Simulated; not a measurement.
# SiGeS3: the cost of one run

Program: an electronic-structure code. Level of theory: DFT PBE, scalar-relativistic, plane waves, PAW. These are calculated values, not measurements.

## Step 1: The system as given

Symmetry: Amm2, No. 38, orthorhombic system. The conventional cell has a = 4.359 Å, b = 6.254 Å, c = 6.279 Å, α = 90.00°, β = 90.00°, γ = 90.00°. Ge (site symmetry mm2) is surrounded by 12 S at 3.07 to 3.16 Å. S (site symmetry mm2) is surrounded by 2 Si at 2.18 Å and 4 S at 3.05 Å and 4 Ge at 3.11 to 3.16 Å. S (site symmetry m) has 2 Si at 2.05 to 2.39 Å and 2 S at 3.05 Å and 2 Ge at 3.07 Å in its first shell of neighbours.

As a file:

```cif
data_structure
_symmetry_space_group_name_H-M 'P 1'
_symmetry_Int_Tables_number 1
_cell_length_a 4.3590
_cell_length_b 4.4309
_cell_length_c 4.4309
_cell_angle_alpha 89.769
_cell_angle_beta 90.000
_cell_angle_gamma 90.000
_cell_volume 85.58
loop_
_atom_site_label
_atom_site_type_symbol
_atom_site_fract_x
_atom_site_fract_y
_atom_site_fract_z
_atom_site_occupancy
Si1 Si 0.00000 0.00000 0.00000 1
Ge1 Ge 0.50000 0.48300 0.48300 1
S1 S 0.50000 0.97900 0.97900 1
S2 S 0.00000 0.96900 0.46100 1
S3 S 0.00000 0.46100 0.96900 1
```

The cell is invented: species swapped into a database cell of KNbO3 (Amm2, No. 38), with Ge on the K sites, Si on the Nb sites and S on the O sites. Lengths come from tabulated atomic sizes and are only a guess.

## Step 2: Probe: one point on a coarse mesh

input.yaml reads:

```yaml
crystal:
  lattice:
    - [4.35895147, 0.0, 0.0]
    - [0.0, 3.12678757, 3.13941095]
    - [0.0, -3.12678757, 3.13941095]
  atoms:
    - { symbol: Si, position: [0.0, 0.0, 0.0] }
    - { symbol: Ge, position: [0.5, 0.48300001, 0.48300001] }
    - { symbol: S, position: [0.5, 0.97899997, 0.97899997] }
    - { symbol: S, position: [0.0, 0.96899998, 0.461] }
    - { symbol: S, position: [0.0, 0.461, 0.96899998] }
basis:
  ecutwfc: 420
kpoints:
  mp_grid: { grid: [4, 4, 4] }
hamiltonian:
  xc: pbe
scf:
  occupations: { method: gaussian, width: 0.1 }
  lower_state_search: "off"
output:
  forces: true
  stress: true
  eigenvalues: true
```

Launch:

```sh
dft run input.yaml --threads 1 --pin off --max-ram 2560MiB --backend cpu --events-out ev --progress --plain --runs-dir out
```

**Question.** How long does this run take on 1 thread of Intel Xeon at 2.50GHz (Skylake/Cascade Lake), shared host, and how much memory does it need?

About 5.3 s, with a peak of 0.34 GiB.
